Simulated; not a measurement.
# Y3ScO6: the cell at several levels of theory, part 2 of 2

The system is Y3ScO6 built on the A-type host prototype, a generated structure that needn't be the ground state.

Plane waves.

## (3) Relaxation with r2SCAN

Start: the result of step 2.

Contents of input.yaml:

```yaml
crystal:
  lattice:
    - [6.0984839256, 0.0, 0.1618030058]
    - [0.0, 3.6596231534, 0.0]
    - [0.1802377151, 0.0, 6.0984790434]
  atoms:
    - { symbol: "Y", position: [0.738771124, 0.5, 0.3112511375] }
    - { symbol: "Y", position: [0.2359262556, 0.0, 0.1970227417] }
    - { symbol: O, position: [0.3524173516, 0.5, 0.3816867907] }
    - { symbol: O, position: [0.6106030959, 0.0, 0.1140547287] }
    - { symbol: O, position: [0.0139983496, 0.5, 0.0360144667] }
    - { symbol: "Y", position: [0.8529466166, 0.0, 0.8140908979] }
    - { symbol: Sc, position: [0.3441058533, 0.5, 0.7058479743] }
    - { symbol: O, position: [0.2469757675, 0.0, 0.8030220083] }
    - { symbol: O, position: [0.6682948465, 0.5, 0.6975929931] }
    - { symbol: O, position: [-0.0640392606, 0.0, 0.4394162411] }
kpoints:
  mp_grid: { grid: [4, 6, 4] }
hamiltonian:
  xc: r2scan
scf:
  occupations: { method: fermi_dirac, width: 0.02 }
relax:
  f_tol: 0.005
  cell: {}
```

Run with:

```sh
$ dft run input.yaml --threads 4 --pin off --max-ram 6451MiB --backend cpu --events-out ev --progress --plain --runs-dir out
```

The program printed:

```text
Warning: RAYON_NUM_THREADS=4 ignored (pool sized by the plan → 4); use --threads N
Engine: dft, x86_64-unknown-linux-gnu
Pseudopotentials: kind: paw
Pseudopotential: Y, paw, valence charge 11, recommended cutoff 500 eV (meta_gga), Y.paw
Pseudopotential: O, paw, valence charge 6, recommended cutoff 500 eV (meta_gga), O.paw
Pseudopotential: Sc, paw, valence charge 11, recommended cutoff 500 eV (meta_gga), Sc.paw
Functional definition: r2SCAN
  parameter k0 = 0.174
  parameter k1 = 0.065
  parameter a1 = 4.9479
  exchange = r2scan_x(k0 = k0, k1 = k1, a1 = a1)
  correlation = r2scan_c
Crystal: 10 atoms, lattice volume = 136.000 Å³
Basis set: ecut = 500 eV, 3431 PW (Γ), exchange–correlation on 180×108×180 points (64 copies of the dense FFT grid, shifted against one another)
Bands: 50, of which v1, the nominal top of the filled ones, is band 40 counted from 1 (39 counted from 0)
Symmetry: 2 space group operations
Space group: Pm (ITA 6), of the structure as read, at distance tolerance 5.1e-5 Å
k-points: 40 of 96 (time reversal used)
Non-local potential: Y, projectors of the file, l = 0: 3, l = 1: 2, l = 2: 2, l = 3: 1
Non-local potential: O, projectors of the file, l = 0: 2, l = 1: 2, l = 2: 1
Non-local potential: Sc, projectors of the file, l = 0: 3, l = 1: 2, l = 2: 3, l = 3: 1
PAW form: soft (Blöchl's): semilocal exchange-correlation on the pseudo side does not see the compensation charge
PAW frozen core: Y, regenerated for the run's functional (the file was generated under x = pbe(κ = 0.804, μ = 0.2195149727645171), c = pbe(β = 0.06672455060314922))
PAW frozen core: O, regenerated for the run's functional (the file was generated under x = pbe(κ = 0.804, μ = 0.2195149727645171), c = pbe(β = 0.06672455060314922))
PAW frozen core: Sc, regenerated for the run's functional (the file was generated under x = pbe(κ = 0.804, μ = 0.2195149727645171), c = pbe(β = 0.06672455060314922))
PAW one-centre angular grid: Y, 590 points (default); XC on 160 Gauss nodes
PAW one-centre angular grid: O, 302 points (default); XC on 160 Gauss nodes
PAW one-centre angular grid: Sc, 590 points (default); XC on 160 Gauss nodes
Initial density: superposition of atomic densities (neutral atoms: chi_scale 0, normalization atom), corrected by the library's trained network
Initial wavefunctions: pseudopotential atomic-orbital guess
Functional: x = r2scan, c = r2scan; τ floored in thin density (d = 2e-4 eV/Å³)
SCF iter   1: F=—  HF=-17153.570810 eV  |F-HF|=—  |Δ(HF+E_count)|=         —  Δρ=1.23e-2  dr2=2.50e-1  dr2_τ=4.39e-1  ethr=1.77e-3  ⟨swp⟩=5.8  Hψ=7901  notcnv=0
preconditioner: auto → Resta (q_TF=auto, 2.497 Å⁻¹)  ε∞=3.4  [insulator: Δε(μ)=4.745 eV  Ē_g=17.489 eV  σ=0.020 eV  W_gap=1.00  n_scr=38 (ndim 8)  ℏωp=27.0 eV  f_vac=0.020  D(μ)=0.00/eV (n_scr^D=0)  ε∞_Penn≈3.4]
SCF iter   2: F=—  HF=-17153.801841 eV  |F-HF|=—  |Δ(HF+E_count)|=   2.31e-1  Δρ=5.70e-3  dr2=2.00e-2  dr2_τ=8.28e-3  ethr=3.13e-4  ⟨swp⟩=2.8  Hψ=4010  notcnv=0  defer=177
SCF iter   3: F=—  HF=-17153.799816 eV  |F-HF|=—  |Δ(HF+E_count)|=   2.02e-3  Δρ=2.56e-3  dr2=5.53e-3  dr2_τ=4.66e-4  ethr=2.50e-5  ⟨swp⟩=3.0  Hψ=3390  notcnv=0  defer=97
automatic band count: iteration 3 solves 48 bands in place of 50: the levels show a gap, and the empty bands left out lie too high to hold charge; the band table lists the bands solved (type scf.n_extra_bands for more)
SCF iter   4: F=—  HF=-17153.799085 eV  |F-HF|=—  |Δ(HF+E_count)|=   7.31e-4  Δρ=6.41e-4  dr2=4.04e-4  dr2_τ=7.70e-5  ethr=6.92e-6  ⟨swp⟩=2.0  Hψ=3293  notcnv=0  defer=97
SCF iter   5: F=—  HF=-17153.799053 eV  |F-HF|=—  |Δ(HF+E_count)|=   3.19e-5  Δρ=2.21e-4  dr2=4.85e-5  dr2_τ=8.57e-6  ethr=5.05e-7  ⟨swp⟩=2.0  Hψ=2781  notcnv=0  defer=97
SCF iter   6: F=—  HF=-17153.799061 eV  |F-HF|=—  |Δ(HF+E_count)|=   7.72e-6  Δρ=6.41e-5  dr2=5.17e-6  dr2_τ=7.14e-7  ethr=6.06e-8  ⟨swp⟩=2.0  Hψ=2696  notcnv=0  defer=97
SCF iter   7: F=—  HF=-17153.799061 eV  |F-HF|=—  |Δ(HF+E_count)|=   5.41e-7  Δρ=1.41e-5  dr2=2.53e-7  dr2_τ=2.11e-8  ethr=6.47e-9  ⟨swp⟩=2.0  Hψ=2777  notcnv=0  defer=97
SCF iter   8: F=-17153.799061 eV  HF=-17153.799062 eV  |F-HF|=6.99e-8  |Δ(HF+E_count)|=   1.56e-7  Δρ=9.12e-6  dr2=9.74e-8  dr2_τ=1.20e-8  ethr=1.25e-10  ⟨swp⟩=4.1  Hψ=6557  notcnv=0
SCF 1 converged in 8 iterations: F = -17153.799061 eV  dr2 = 9.74e-8
relax step   1: F+E_penalty+E_count = -17153.79906144 eV  Δ(F+E_penalty+E_count) = +0.000e0 eV  max|allowed force component| = 3.724e-2 eV/Å  Δτ_max = 0.0000 Å  P = -2.487 GPa  Ω = 136.000 Å³  (8 SCF iters, dr2 threshold 1.00e-7 eV, accepted)
Crystal: 10 atoms, lattice volume = 132.768 Å³
Basis set: ecut = 500 eV, 3349 PW (Γ), exchange–correlation on 180×108×180 points (64 copies of the dense FFT grid, shifted against one another)
Initial density: handed on by an earlier stage of this run
Initial wavefunctions: those handed on with the density
iter 1 solved again at ethr=1.07e-5 eV; its pass at ethr=3.10e-3 eV (dr2=8.56e-3 eV) is discarded
SCF iter   1: F=—  HF=-17153.772691 eV  |F-HF|=—  |Δ(HF+E_count)|=         —  Δρ=2.43e-3  dr2=9.01e-3  dr2_τ=6.01e-2  ethr=1.07e-5  ⟨swp⟩=2.3  Hψ=9079  notcnv=0
automatic band count: iteration 1 solves 47 bands in place of 50: the levels show a gap, and the empty bands left out lie too high to hold charge; the band table lists the bands solved (type scf.n_extra_bands for more)
preconditioner: auto → Resta (q_TF=auto, 2.507 Å⁻¹)  ε∞=3.6  [insulator: Δε(μ)=4.464 eV  Ē_g=16.952 eV  σ=0.020 eV  W_gap=1.00  n_scr=38 (ndim 8)  ℏωp=27.3 eV  f_vac=0.015  D(μ)=0.00/eV (n_scr^D=0)  ε∞_Penn≈3.6]
SCF iter   2: F=—  HF=-17153.811124 eV  |F-HF|=—  |Δ(HF+E_count)|=   3.84e-2  Δρ=1.03e-3  dr2=1.78e-3  dr2_τ=1.85e-4  ethr=1.07e-5  ⟨swp⟩=2.4  Hψ=3774  notcnv=0
SCF iter   3: F=—  HF=-17153.810909 eV  |F-HF|=—  |Δ(HF+E_count)|=   2.15e-4  Δρ=4.64e-4  dr2=3.76e-4  dr2_τ=4.07e-5  ethr=2.23e-6  ⟨swp⟩=2.0  Hψ=2954  notcnv=0
SCF iter   4: F=—  HF=-17153.810875 eV  |F-HF|=—  |Δ(HF+E_count)|=   3.41e-5  Δρ=1.48e-4  dr2=2.61e-5  dr2_τ=3.19e-6  ethr=4.70e-7  ⟨swp⟩=2.0  Hψ=2823  notcnv=0
SCF iter   5: F=—  HF=-17153.810880 eV  |F-HF|=—  |Δ(HF+E_count)|=   4.48e-6  Δρ=7.28e-5  dr2=5.93e-6  dr2_τ=1.02e-6  ethr=3.27e-8  ⟨swp⟩=2.0  Hψ=2827  notcnv=0
SCF iter   6: F=-17153.810879 eV  HF=-17153.810880 eV  |F-HF|=2.58e-7  |Δ(HF+E_count)|=   2.44e-7  Δρ=2.33e-5  dr2=5.72e-7  dr2_τ=9.31e-8  ethr=1.25e-9  ⟨swp⟩=3.0  Hψ=7526  notcnv=0
SCF 2 converged in 6 iterations: F = -17153.810879 eV  dr2 = 5.72e-7
relax step   2: F+E_penalty+E_count = -17153.81087925 eV  Δ(F+E_penalty+E_count) = -1.182e-2 eV  max|allowed force component| = 1.306e-1 eV/Å  Δτ_max = 0.0099 Å  P = +1.156 GPa  Ω = 132.768 Å³  energy of the carried Pulay correction = +1.866e-3 eV  (6 SCF iters, dr2 threshold 1.00e-6 eV, accepted)
Crystal: 10 atoms, lattice volume = 133.770 Å³
Basis set: ecut = 500 eV, 3355 PW (Γ), exchange–correlation on 180×108×180 points (64 copies of the dense FFT grid, shifted against one another)
iter 1 solved again at ethr=3.60e-6 eV; its pass at ethr=3.10e-3 eV (dr2=2.88e-3 eV) is discarded
SCF iter   1: F=—  HF=-17153.807076 eV  |F-HF|=—  |Δ(HF+E_count)|=         —  Δρ=1.48e-3  dr2=2.88e-3  dr2_τ=3.40e-2  ethr=3.60e-6  ⟨swp⟩=2.3  Hψ=10313  notcnv=0
automatic band count: iteration 1 solves 47 bands in place of 50: the levels show a gap, and the empty bands left out lie too high to hold charge; the band table lists the bands solved (type scf.n_extra_bands for more)
preconditioner: auto → Resta (q_TF=auto, 2.504 Å⁻¹)  ε∞=3.6  [insulator: Δε(μ)=4.422 eV  Ē_g=16.892 eV  σ=0.020 eV  W_gap=1.00  n_scr=38 (ndim 8)  ℏωp=27.2 eV  f_vac=0.020  D(μ)=0.00/eV (n_scr^D=0)  ε∞_Penn≈3.6]
SCF iter   2: F=—  HF=-17153.817032 eV  |F-HF|=—  |Δ(HF+E_count)|=   9.96e-3  Δρ=6.80e-4  dr2=4.83e-4  dr2_τ=6.51e-5  ethr=3.60e-6  ⟨swp⟩=2.2  Hψ=3730  notcnv=0
SCF iter   3: F=—  HF=-17153.816978 eV  |F-HF|=—  |Δ(HF+E_count)|=   5.40e-5  Δρ=2.71e-4  dr2=8.29e-5  dr2_τ=1.44e-5  ethr=6.04e-7  ⟨swp⟩=2.0  Hψ=3083  notcnv=0
SCF iter   4: F=—  HF=-17153.816979 eV  |F-HF|=—  |Δ(HF+E_count)|=   8.92e-7  Δρ=7.92e-5  dr2=6.96e-6  dr2_τ=9.81e-7  ethr=1.04e-7  ⟨swp⟩=2.0  Hψ=2748  notcnv=0
SCF iter   5: F=-17153.816981 eV  HF=-17153.816981 eV  |F-HF|=6.16e-8  |Δ(HF+E_count)|=   2.52e-6  Δρ=2.70e-5  dr2=8.32e-7  dr2_τ=1.37e-7  ethr=1.25e-9  ⟨swp⟩=5.0  Hψ=6630  notcnv=0
SCF 3 converged in 5 iterations: F = -17153.816981 eV  dr2 = 8.32e-7
relax step   3: F+E_penalty+E_count = -17153.81698139 eV  Δ(F+E_penalty+E_count) = -6.102e-3 eV  max|allowed force component| = 5.694e-2 eV/Å  Δτ_max = 0.0121 Å  P = +0.104 GPa  Ω = 133.770 Å³  energy of the carried Pulay correction = +1.283e-3 eV  (5 SCF iters, dr2 threshold 1.00e-6 eV, accepted)
[... 12 lines left out ...]
relax step   4: F+E_penalty+E_count = -17153.81770340 eV  Δ(F+E_penalty+E_count) = -7.220e-4 eV  max|allowed force component| = 4.307e-2 eV/Å  Δτ_max = 0.0119 Å  P = +0.065 GPa  Ω = 133.764 Å³  energy of the carried Pulay correction = +1.286e-3 eV  (6 SCF iters, dr2 threshold 2.14e-7 eV, accepted)
[... 10 lines left out ...]
relax step   5: F+E_penalty+E_count = -17153.81769540 eV  Δ(F+E_penalty+E_count) = +7.999e-6 eV  max|allowed force component| = 5.817e-2 eV/Å  Δτ_max = 0.0035 Å  P = +0.045 GPa  Ω = 133.785 Å³  energy of the carried Pulay correction = +1.274e-3 eV  (5 SCF iters, dr2 threshold 1.47e-7 eV, accepted)
[... 10 lines left out ...]
relax step   6: F+E_penalty+E_count = -17153.81797344 eV  Δ(F+E_penalty+E_count) = -2.780e-4 eV  max|allowed force component| = 7.609e-3 eV/Å  Δτ_max = 0.0032 Å  P = -0.002 GPa  Ω = 133.802 Å³  energy of the carried Pulay correction = +1.264e-3 eV  (5 SCF iters, dr2 threshold 2.12e-7 eV, accepted)
[... 11 lines left out ...]
relax step   7: F+E_penalty+E_count = -17153.81799479 eV  Δ(F+E_penalty+E_count) = -2.135e-5 eV  max|allowed force component| = 1.834e-3 eV/Å  Δτ_max = 0.0011 Å  P = +0.002 GPa  Ω = 133.792 Å³  energy of the carried Pulay correction = +1.270e-3 eV  (6 SCF iters, dr2 threshold 3.62e-9 eV, accepted)
Initial wavefunctions: pseudopotential atomic-orbital guess (no wavefunctions were taken with the density)
iter 1 solved again at ethr=1.71e-8 eV; its pass at ethr=3.10e-3 eV (dr2=1.37e-5 eV) is discarded
SCF iter   1: F=—  HF=-17153.816711 eV  |F-HF|=—  |Δ(HF+E_count)|=         —  Δρ=5.35e-5  dr2=3.72e-7  dr2_τ=2.25e-6  ethr=1.71e-8  ⟨swp⟩=3.9  Hψ=14521  notcnv=0
preconditioner: auto → Resta (q_TF=auto, 2.504 Å⁻¹)  ε∞=3.5  [insulator: Δε(μ)=4.442 eV  Ē_g=17.387 eV  σ=0.020 eV  W_gap=1.00  n_scr=38 (ndim 8)  ℏωp=27.2 eV  f_vac=0.019  D(μ)=0.00/eV (n_scr^D=0)  ε∞_Penn≈3.5]
SCF iter   2: F=—  HF=-17153.816711 eV  |F-HF|=—  |Δ(HF+E_count)|=   1.93e-8  Δρ=2.78e-5  dr2=1.09e-7  dr2_τ=1.38e-7  ethr=4.65e-10  ⟨swp⟩=2.9  Hψ=3586  notcnv=0
SCF iter   3: F=—  HF=-17153.816711 eV  |F-HF|=—  |Δ(HF+E_count)|=   2.15e-7  Δρ=6.51e-6  dr2=3.78e-8  dr2_τ=7.60e-9  ethr=1.36e-10  ⟨swp⟩=2.0  Hψ=2960  notcnv=0
SCF iter   4: F=—  HF=-17153.816711 eV  |F-HF|=—  |Δ(HF+E_count)|=   7.08e-9  Δρ=8.13e-7  dr2=5.32e-10  dr2_τ=8.38e-11  ethr=4.72e-11  ⟨swp⟩=2.0  Hψ=2821  notcnv=0
SCF iter   5: F=-17153.816711 eV  HF=-17153.816711 eV  |F-HF|=0.00e0  |Δ(HF+E_count)|=  1.64e-10  Δρ=1.66e-7  dr2=1.72e-11  dr2_τ=5.38e-12  ethr=1.00e-12  ⟨swp⟩=5.0  Hψ=6670  notcnv=0
SCF 8 converged in 5 iterations: F = -17153.816711 eV  dr2 = 1.72e-11
relax step   8: F+E_penalty+E_count = -17153.81671142 eV  Δ(F+E_penalty+E_count) = +1.283e-3 eV  max|allowed force component| = 1.784e-3 eV/Å  Δτ_max = 0.0000 Å  P = +0.009 GPa  Ω = 133.792 Å³  stress off target by 1.48e-2 GPa  SCF on the basis re-selected at this cell (its energy is not comparable with the rows above)  (5 SCF iters)
basis re-selected at this cell: Δ(F+E_penalty+E_count) = +1.283e-3 eV, ΔP = +0.007 GPa vs the last step (what re-selecting the basis moved, of the pressure what is left beyond the Pulay correction that the steps carried, after the strain that the cell walked since its last selection, with what the two solves' SCF thresholds leave and, on support functions, any second-order correction that the steps lacked; it is no measure of the basis error at this ecutwfc). This SCF's stress stands 1.48e-2 GPa from its target on what of the cell is left free (relax.cell.stress_tol is 5.00e-2 GPa) and its largest allowed force component is 1.78e-3 eV/Å (relax.f_tol is 5.00e-3 eV/Å): within both
SCF converged after 5 iterations
Free energy (F): -17153.816711 eV
Harris-Foulkes:  -17153.816711 eV  (|F-HF|=0.00e0)
Internal energy: -17153.816711 eV  (E = F + TS)
E sigma→0 (E₀):  -17153.816711 eV
Fermi energy:    11.131404 eV
--- Per-component energies (eV) ---
  E_band       = -432.778728
  E_kinetic    = 2246.868888
  E_local      = -4211.556610  (includes V_loc(G=0)·N_el)
  E_nonlocal   = 510.125997
  E_hartree    = 1441.949879
  E_xc         = -1057.051013
  E_vxc        = -1459.579824  (∫ρ·V_xc dr)
  E_paw        = -10447.660417  (= ΣΔE_a)
  E_vpaw       = -489.941326  (= ΣTr[D̂ρ^β])
  E_aug_tail   = 0.006155  (compensation charges beyond the density's cutoff)
  E_vtau       = 87.398142  (kinetic-family band-sum trace: ∫τ·v_τ [+ j·A + Jᵃ·Aᵃ] dr)
  E_ewald      = -5635.607593
  E_core_change = -0.891998  (= ΣΔE_core)
  E_smearing   = -0.000000  (= −TS)
  E_closure    = -0.000000  (closes the sum)
  Σ components = -17153.816711   (vs F -17153.816711, Δ=0.00e0)
--- Forces (eV/Å), atoms counted from 1 ---
  atom   1  Y     -0.00092874     0.00000000     0.00094989
  atom   2  Y      0.00173129    -0.00000000     0.00083035
  atom   3  O     -0.00082215     0.00000000    -0.00153100
  atom   4  O      0.00019663    -0.00000000     0.00061701
  atom   5  O      0.00072066    -0.00000000    -0.00072527
  atom   6  Y     -0.00084730     0.00000000    -0.00178920
  atom   7  Sc    -0.00116752     0.00000000     0.00125217
  atom   8  O      0.00025371    -0.00000000    -0.00027383
  atom   9  O      0.00151205     0.00000000     0.00079851
  atom  10  O     -0.00060105     0.00000000    -0.00017621
  max |Σ_I F_I| component: 4.76e-5 eV/Å
--- Stress (GPa, compression-positive) ---
        0.006648      -0.000000      -0.006132
       -0.000000       0.014836       0.000000
       -0.006131       0.000000       0.006655
  P = ⅓ Tr σ = 0.0094 GPa (0.094 kbar)
--- Relaxed structure (7 steps of the walk, 7 accepted, 1 SCFs on fresh bases) ---
  F+E_penalty+E_count = -17153.81671142 eV   max|allowed force component| = 1.784e-3 eV/Å   (the final SCF, on the basis selected at the relaxed cell)
  cell:  # Å, volume = 133.7916 Å³
    - [6.057448495834797, -5.818219163748754e-20, 0.16154097650342183]
    - [1.1199389900944358e-19, 3.6494652203368583, -5.5370905137194255e-18]
    - [0.17986477702048814, -9.221617505482976e-18, 6.0569485702385535]
  atoms:
    - { symbol: Y, position: [0.7382818828994915, 0.5, 0.31171957013578855] }
    - { symbol: Y, position: [0.23612189114297708, -1.2560707252502422e-19, 0.19667809108468642] }
    - { symbol: O, position: [0.35208471429820365, 0.5, 0.3818764104168762] }
    - { symbol: O, position: [0.6107712317270342, 9.111545936095776e-20, 0.11429651234768219] }
    - { symbol: O, position: [0.015534179504819062, 0.5, 0.034465368218044024] }
    - { symbol: Y, position: [0.8533198256675397, -7.428714527004095e-20, 0.8138802309040403] }
    - { symbol: Sc, position: [0.34269240796658246, 0.5, 0.7073037737957822] }
    - { symbol: O, position: [0.247367277016259, -1.3986597082016566e-19, 0.802633625352947] }
    - { symbol: O, position: [0.6681212808816475, 0.5, 0.6979162447439847] }
    - { symbol: O, position: [-0.06429469110455387, -7.136397829612915e-20, 0.4392301530001691] }
```

Wall time 55 s (4 threads of Intel Xeon Platinum 8488C (Sapphire Rapids), shared host); peak memory 0.85 GiB.

Step by step:

| step | energy change (meV/atom) | largest force (eV/Å) | pressure (GPa) | volume (Å³/atom) |
| --- | --- | --- | --- | --- |
| 1 | 0.0 | 0.0372 | -2.49 | 13.600 |
| 2 | -1.2 | 0.1306 | 1.16 | 13.277 |
| 3 | -1.8 | 0.0569 | 0.10 | 13.377 |
| 4 | -1.9 | 0.0431 | 0.07 | 13.376 |
| 5 | -1.9 | 0.0582 | 0.05 | 13.379 |
| 6 | -1.9 | 0.0076 | 0.00 | 13.380 |
| 7 | -1.9 | 0.0018 | 0.00 | 13.379 |
| 8 | -1.8 | 0.0018 | 0.01 | 13.379 |

Step 8 solves the same cell on a plane-wave basis chosen anew, so the energy can jump there without a move.

The table lists every geometry solved, with passes on a fresh basis, whose energies don't compare exactly with the rows above.

|  | before | after | change |
| --- | --- | --- | --- |
| a (Å) | 3.660 | 3.649 | -0.28 % |
| b (Å) | 8.866 | 8.808 | -0.66 % |
| c (Å) | 8.383 | 8.325 | -0.69 % |
| volume (Å³/atom) | 13.600 | 13.379 | -1.62 % |
| shortest distance (Å) | 1.976 | 1.970 | -0.30 % |
| space group | Amm2 | Amm2 | same |

## (4) The cells side by side

This closing draws on all 2 parts.

```
 level  a (Å)  b (Å)  c (Å)  volume (Å³/atom)  space group  SCF geometries
   PBE  3.660  8.866  8.383            13.600         Amm2              20
r2SCAN  3.649  8.808  8.325            13.379         Amm2               8
```

**Reading.** The first relaxation changed the volume by +0.1 % from the start. The volume runs from r2SCAN (least) to PBE (most), a spread of 1.7 %, or 0.5 % in length if all axes shared it alike.
